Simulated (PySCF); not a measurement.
# isobutyl acetate (C₆H₁₂O₂): a tour of settings, part 3 of 3

PySCF 2.14.0. Atoms count from 0. Earlier steps stand in the parts before.

## Step 6: Indirect couplings: KT2/6-31G

The job: settings as JSON, then the geometry in Å.

```
{"job": {"kind": "j", "xc": "KT2", "basis": "6-31G", "scf": {"damp": 0.1}}, "charge": 0, "multiplicity": 1}
C      3.272269    -0.099084     0.140930
C      1.908748    -0.713327    -0.046590
O      1.547234    -1.756049     0.430354
O      1.146682     0.059677    -0.827098
C     -0.189695    -0.376604    -1.068756
C     -1.131928     0.007193     0.076794
C     -1.195748     1.524594     0.227735
C     -2.517748    -0.576819    -0.178482
H      3.171196     0.834142     0.690212
H      3.907235    -0.783599     0.694326
H      3.710345     0.123189    -0.828422
H     -0.189109    -1.463354    -1.203088
H     -0.489493     0.114002    -1.997230
H     -0.728048    -0.427679     0.997010
H     -0.197854     1.936626     0.357462
H     -1.797464     1.794629     1.092169
H     -1.640033     1.973640    -0.658296
H     -2.930087    -0.186949    -1.106899
H     -2.471512    -1.660785    -0.248273
H     -3.190141    -0.312766     0.633714
```

With the program's defaults for keys left out, this is: KT2/6-31G indirect spin-spin coupling, non-relativistic, gas phase.

The program printed:

```text
damping 0.10 in the first 6 cycles
final grid: 154128 points
cycle   1  E = -392.2301613127  dE =  1.007e+00  |g| = 1.092e+00  |ddm| = 4.032e+00
cycle   2  E = -391.6189027633  dE =  6.113e-01  |g| = 1.995e+00  |ddm| = 3.325e+00
cycle   3  E = -390.9622912465  dE =  6.566e-01  |g| = 2.574e+00  |ddm| = 4.272e+00
cycle   4  E = -383.6172511265  dE =  7.345e+00  |g| = 4.707e+00  |ddm| = 2.233e+01
cycle   5  E = -359.0027610224  dE =  2.461e+01  |g| = 7.406e+00  |ddm| = 2.933e+01
cycle   6  E = -283.6614807119  dE =  7.534e+01  |g| = 9.593e+00  |ddm| = 5.352e+01
cycle   7  E = -257.8405356741  dE =  2.582e+01  |g| = 8.470e+00  |ddm| = 7.420e+01
cycle   8  E = -306.9446252467  dE = -4.910e+01  |g| = 8.693e+00  |ddm| = 5.948e+01
cycle   9  E = -375.9880218225  dE = -6.904e+01  |g| = 5.346e+00  |ddm| = 4.217e+01
cycle  10  E = -374.6150884341  dE =  1.373e+00  |g| = 5.775e+00  |ddm| = 3.910e+01
cycle  11  E = -391.7098591506  dE = -1.709e+01  |g| = 1.757e+00  |ddm| = 1.797e+01
cycle  12  E = -391.8830244453  dE = -1.732e-01  |g| = 1.602e+00  |ddm| = 3.314e+00
cycle  13  E = -392.4378688794  dE = -5.548e-01  |g| = 5.011e-01  |ddm| = 2.265e+00
cycle  14  E = -392.4324693077  dE =  5.400e-03  |g| = 5.549e-01  |ddm| = 8.539e-01
cycle  15  E = -392.4864215621  dE = -5.395e-02  |g| = 1.804e-01  |ddm| = 5.982e-01
cycle  16  E = -392.4936480943  dE = -7.227e-03  |g| = 6.784e-02  |ddm| = 2.392e-01
cycle  17  E = -392.4947231098  dE = -1.075e-03  |g| = 2.326e-02  |ddm| = 7.945e-02
cycle  18  E = -392.4948422590  dE = -1.191e-04  |g| = 5.216e-03  |ddm| = 2.956e-02
cycle  19  E = -392.4948489764  dE = -6.717e-06  |g| = 1.380e-03  |ddm| = 6.573e-03
cycle  20  E = -392.4948494976  dE = -5.212e-07  |g| = 1.509e-04  |ddm| = 1.708e-03
cycle  21  E = -392.4948495013  dE = -3.694e-09  |g| = 1.038e-04  |ddm| = 3.602e-04
cycle  22  E = -392.4948495040  dE = -2.757e-09  |g| = 2.312e-05  |ddm| = 1.466e-04
cycle  23  E = -392.4948495042  dE = -1.770e-10  |g| = 2.697e-06  |ddm| = 4.375e-05
converged SCF energy = -392.4948495042

Indirect spin-spin couplings (Hz)
  i      j    bonds     total        FC       PSO       DSO        SD
  0 C    1 C    1     57.247    58.047    -1.097     0.298         -
  0 C    2 O    2     -0.695    -1.804     1.077     0.032         -
  0 C    3 O    2    -18.001   -18.327     0.339    -0.014         -
  0 C    4 C    3      1.828     1.901     0.013    -0.086         -
  0 C    7 C    5      0.309     0.331     0.028    -0.050         -
  0 C    8 H    1    142.988   141.109     1.071     0.808         -
  0 C    9 H    1    150.354   148.586     0.992     0.776         -
  0 C   10 H    1    143.895   142.046     1.047     0.802         -
  0 C   11 H    4     -0.849    -0.650     0.102    -0.302         -
  0 C   12 H    4     -0.470    -0.282     0.122    -0.309         -
  0 C   13 H    5      0.243     0.285     0.030    -0.072         -
  1 C    2 O    1     24.813    13.691    11.290    -0.167         -
  1 C    3 O    1     32.566    27.114     5.663    -0.211         -
  1 C    4 C    2     -2.218    -1.936    -0.293     0.011         -
  1 C    5 C    3      0.438     0.439    -0.024     0.023         -
  1 C    7 C    4     -0.225    -0.193     0.010    -0.042         -
  1 C    8 H    2     -7.370    -7.496    -0.021     0.146         -
  1 C    9 H    2     -4.953    -4.806    -0.237     0.090         -
  1 C   10 H    2     -7.302    -7.386    -0.040     0.124         -
  1 C   11 H    3      3.369     3.668    -0.475     0.177         -
  1 C   12 H    3      7.721     8.159     0.026    -0.464         -
  1 C   16 H    5     -0.171    -0.023     0.068    -0.216         -
  1 C   19 H    5     -0.204    -0.061     0.058    -0.201         -
  2 O    4 C    3     -0.907    -1.191     0.302    -0.018         -
  2 O    8 H    3     -2.001    -2.418     0.198     0.220         -
  2 O    9 H    3     -0.082    -0.564     0.484    -0.002         -
  2 O   10 H    3     -1.974    -2.445     0.221     0.250         -
  2 O   11 H    4      0.248     0.132     0.341    -0.224         -
  2 O   12 H    4      0.373     0.048     0.109     0.216         -
  2 O   13 H    5     -0.214    -0.032     0.054    -0.236         -
  3 O    4 C    1     18.752    19.474    -0.548    -0.174         -
  3 O    5 C    2     -0.732    -0.782     0.082    -0.033         -
  3 O    6 C    3     -0.210    -0.239     0.052    -0.023         -
  3 O    7 C    3     -0.780    -0.930     0.122     0.029         -
  3 O    8 H    3      1.077     1.035     0.086    -0.043         -
  3 O    9 H    3     -7.729    -7.989     0.017     0.243         -
  3 O   10 H    3      0.824     0.808     0.095    -0.078         -
  3 O   11 H    2     -1.215    -0.765    -0.437    -0.013         -
  3 O   12 H    2    -14.671   -14.182    -0.436    -0.053         -
  3 O   13 H    3     -0.981    -0.898     0.010    -0.093         -
  3 O   14 H    4     -0.259    -0.064     0.058    -0.253         -
  3 O   17 H    4      0.319     0.224    -0.004     0.099         -
  3 O   18 H    4      0.379     0.265     0.017     0.096         -
  3 O   19 H    4     -0.913    -1.039    -0.024     0.150         -
  4 C    5 C    1     38.995    39.389    -0.684     0.290         -
  4 C    6 C    2     -2.234    -2.176    -0.096     0.038         -
  4 C    7 C    2      1.951     1.945    -0.036     0.042         -
  4 C    8 H    4     -0.579    -0.379     0.064    -0.264         -
  4 C    9 H    4      1.834     2.096     0.096    -0.358         -
  4 C   10 H    4     -0.365    -0.162     0.058    -0.262         -
  4 C   11 H    1    159.988   158.645     0.093     1.251         -
  4 C   12 H    1    162.976   161.691     0.078     1.207         -
  4 C   13 H    2     -5.221    -5.269    -0.077     0.126         -
  4 C   14 H    3      2.002     1.963    -0.089     0.128         -
  4 C   15 H    3      8.975     9.195     0.146    -0.366         -
  4 C   16 H    3      2.374     2.339    -0.074     0.109         -
  4 C   17 H    3      2.955     2.782     0.020     0.154         -
  4 C   18 H    3      2.099     1.944     0.002     0.153         -
  4 C   19 H    3     14.844    15.003     0.194    -0.353         -
  5 C    6 C    1     36.900    36.926    -0.258     0.232         -
  5 C    7 C    1     36.868    36.880    -0.238     0.226         -
  5 C    8 H    5      0.607     0.631     0.006    -0.030         -
  5 C    9 H    5     -0.240    -0.116     0.071    -0.195         -
  5 C   11 H    2     -1.503    -1.582    -0.002     0.081         -
  5 C   12 H    2     -2.296    -2.349     0.020     0.033         -
  5 C   13 H    1    156.215   154.294     0.620     1.301         -
  5 C   14 H    2     -4.181    -4.257     0.077    -0.001         -
  5 C   15 H    2     -3.185    -3.244     0.100    -0.041         -
  5 C   16 H    2     -4.308    -4.374     0.090    -0.024         -
  5 C   17 H    2     -4.566    -4.641     0.114    -0.039         -
  5 C   18 H    2     -3.587    -3.637     0.094    -0.045         -
  5 C   19 H    2     -3.413    -3.479     0.113    -0.047         -
  6 C    7 C    2     -1.563    -1.432    -0.136     0.005         -
  6 C   11 H    3      6.782     7.003     0.184    -0.405         -
  6 C   12 H    3      3.880     3.753     0.031     0.096         -
  6 C   13 H    2     -2.082    -2.115     0.083    -0.050         -
  6 C   14 H    1    139.882   138.058     0.966     0.858         -
  6 C   15 H    1    139.743   137.897     1.040     0.806         -
  6 C   16 H    1    138.879   137.029     1.004     0.846         -
  6 C   17 H    3      2.535     2.527    -0.006     0.014         -
  6 C   18 H    3     10.173    10.441     0.163    -0.431         -
  6 C   19 H    3      2.188     2.159    -0.002     0.031         -
  7 C   11 H    3      1.655     1.529    -0.010     0.137         -
  7 C   12 H    3      0.791     0.741     0.020     0.030         -
  7 C   13 H    2     -3.989    -4.021     0.097    -0.066         -
  7 C   14 H    3     10.739    10.995     0.167    -0.423         -
  7 C   15 H    3      1.748     1.733     0.019    -0.004         -
  7 C   16 H    3      3.147     3.106     0.005     0.037         -
  7 C   17 H    1    138.656   136.821     1.024     0.811         -
  7 C   18 H    1    138.790   136.977     1.027     0.787         -
  7 C   19 H    1    142.166   140.373     1.014     0.779         -
  8 H    9 H    2    -20.795   -19.430     1.103    -2.467         -
  8 H   10 H    2    -25.135   -24.042     1.182    -2.276         -
  8 H   11 H    5     -0.394     0.505     0.474    -1.372         -
  8 H   12 H    5     -0.526     0.162     0.328    -1.015         -
  8 H   14 H    7      0.732    -0.010    -0.560     1.302         -
  8 H   16 H    7     -0.216    -0.006     0.106    -0.315         -
  8 H   17 H    7     -0.380    -0.004     0.272    -0.648         -
  8 H   18 H    7     -0.385    -0.002     0.254    -0.636         -
  8 H   19 H    7     -0.298    -0.003     0.215    -0.511         -
  9 H   10 H    2    -19.436   -18.002     1.103    -2.537         -
  9 H   11 H    5     -0.928    -0.216     0.370    -1.082         -
  9 H   12 H    5     -0.782     0.108     0.500    -1.389         -
  9 H   13 H    6     -0.285     0.019     0.122    -0.426         -
  9 H   14 H    7     -0.289    -0.005     0.164    -0.448         -
  9 H   15 H    7     -0.432    -0.014     0.276    -0.694         -
  9 H   16 H    7     -0.539    -0.003     0.356    -0.892         -
  9 H   17 H    7     -0.469     0.001     0.334    -0.805         -
  9 H   18 H    7     -0.360    -0.005     0.228    -0.583         -
  9 H   19 H    7     -0.336     0.062     0.281    -0.679         -
 10 H   11 H    5     -0.324     0.275     0.246    -0.845         -
 10 H   12 H    5     -0.448     0.013     0.157    -0.618         -
 10 H   13 H    6     -0.628    -0.054     0.316    -0.891         -
 10 H   15 H    7     -0.442     0.019     0.310    -0.771         -
 10 H   16 H    7     -0.327     0.002     0.198    -0.526         -
 10 H   17 H    7     -0.379    -0.003     0.264    -0.640         -
 10 H   18 H    7     -0.406     0.001     0.267    -0.674         -
 10 H   19 H    7     -0.418     0.041     0.331    -0.791         -
 11 H   12 H    2    -16.769   -15.913     0.688    -1.543         -
 11 H   13 H    3      3.077     2.956    -0.090     0.212         -
 11 H   14 H    4     -1.534    -0.566     0.622    -1.590         -
 11 H   15 H    4      1.495     2.413     0.763    -1.680         -
 11 H   16 H    4     -1.317    -0.526     0.566    -1.358         -
 11 H   17 H    4     -0.442    -0.365    -0.000    -0.077         -
 11 H   18 H    4      0.374    -0.636    -0.821     1.831         -
 11 H   19 H    4     -1.305    -0.553     0.551    -1.303         -
 12 H   13 H    3     10.747    12.266     0.966    -2.486         -
 12 H   14 H    4     -0.539    -0.429    -0.008    -0.103         -
 12 H   15 H    4     -1.515    -0.670     0.628    -1.473         -
 12 H   18 H    4     -0.631    -0.320     0.196    -0.507         -
 12 H   19 H    4     -1.756    -0.945     0.611    -1.423         -
 13 H   14 H    3      2.777     2.859    -0.060    -0.021         -
 13 H   15 H    3      3.474     3.537    -0.078     0.015         -
 13 H   16 H    3     12.983    14.546     0.979    -2.542         -
 13 H   17 H    3     13.503    15.070     0.997    -2.564         -
 13 H   18 H    3      3.274     3.334    -0.069     0.010         -
 13 H   19 H    3      3.675     3.826    -0.010    -0.142         -
 14 H   15 H    2    -20.070   -18.789     0.927    -2.208         -
 14 H   16 H    2    -19.867   -18.672     0.875    -2.069         -
 14 H   17 H    4     -1.577    -0.718     0.574    -1.433         -
 14 H   18 H    4      2.550     3.513     0.762    -1.725         -
 14 H   19 H    4     -1.205    -0.324     0.582    -1.464         -
 15 H   16 H    2    -19.637   -18.331     0.949    -2.255         -
 15 H   17 H    4     -0.844    -0.407     0.198    -0.635         -
 15 H   18 H    4     -1.328    -0.453     0.585    -1.459         -
 16 H   18 H    4     -1.491    -0.583     0.613    -1.521         -
 16 H   19 H    4     -0.701    -0.405     0.084    -0.381         -
 17 H   18 H    2    -19.371   -18.043     0.958    -2.286         -
 17 H   19 H    2    -20.281   -18.945     0.968    -2.304         -
 18 H   19 H    2    -20.642   -19.261     0.982    -2.363         -
```

Wall time 25 s (1 thread of Arm Neoverse V2, shared host); peak memory 0.54 GiB.

This basis has no tight s functions, so the Fermi-contact terms are rough.

Key values: J(C4,H11) 161.5 Hz, J(C5,H13) 156.2 Hz, J(C0,H8) 145.7 Hz (means over like pairs).

## Step 7: Comparing the runs: NMR shifts

Isotropic shieldings (ppm) of some atoms, chosen among heavy atoms and hydrogens apart, means over like atoms, with basis size and wall time:

| run | C1 | C4 | C5 | H11 | H13 | O2 | O3 | functions | time |
| --- | --- | --- | --- | --- | --- | --- | --- | --- | --- |
| PW91/ANO-RCC-VDZP in methanol | 15.8 | 111.2 | 151.7 | 27.50 | 29.48 | -51.0 | 112.2 | 172 | 44 s |
| OPBE/pcSseg-1 | 22.6 | 115.8 | 156.3 | 27.65 | 29.57 | -92.8 | 120.0 | 196 | 22 s |

## Step 8: Side by side: spin-spin couplings

Couplings (Hz), each a mean over the pairs like the one named, with basis size and wall time:

| run | C4–H11 | C5–H13 | C0–H8 | C6–H14 | C0–C1 | C1–O3 | C1–O2 | functions | time |
| --- | --- | --- | --- | --- | --- | --- | --- | --- | --- |
| HCTH407/6-311G** | 120.5 | 109.3 | 106.0 | 103.0 | 55.2 | 40.0 | 36.0 | 216 | 48 s |
| KT2/6-31G | 161.5 | 156.2 | 145.7 | 139.7 | 57.2 | 32.6 | 24.8 | 96 | 25 s |

## Step 9: What came out

What follows sums up all 3 parts.

| quantity | value |
| --- | --- |
| shieldings of C, H (PW91/ANO-RCC-VDZP, methanol, a mean where the table joins atoms) | C1 15.8, C4 111.2, C5 151.7, C0 164.6, C6 166.9, H11 27.5, H13 29.5, H8 29.6 ppm and more |
| largest coupling of the table (HCTH407/6-311G**) | ¹J(C,H) C4–H11, 120.5 Hz |
| range of the shielding of O2 | -92.8 to -51.0 ppm |
| range of J(C4,H11), mean over like pairs | 120.5 to 161.5 Hz |
| property runs in this session | 5, of which 1 failed and 0 gave unsound results |

What this shows: Single values in the summary come from the first run of each kind that ended normally (PW91/ANO-RCC-VDZP; HCTH407/6-311G**), which need not be the best level. At PW91/ANO-RCC-VDZP: Shielding is most anisotropic at O2 (span 637 ppm, paramagnetic term -459 ppm). Of the pairs tabulated at HCTH407/6-311G**, C4–H11 (mean over like pairs) couples most strongly (120.5 Hz; Fermi contact 119.5 Hz). Couplings across rotatable bonds belong to this one conformer; where others are populated, the observed values are averages, and the simulated multiplets take (2 J gauche + J anti)/3 across rotating chain bonds. In ppm, O2 moves most: its shielding spreads over 41.8 ppm, from -92.8 (OPBE/pcSseg-1) to -51.0 (PW91/ANO-RCC-VDZP in methanol). The coupling C4–H11, as a mean over pairs of its kind, runs from 120.5 Hz (HCTH407/6-311G**) to 161.5 Hz (KT2/6-31G). Couplings from bases without tight functions are rough.
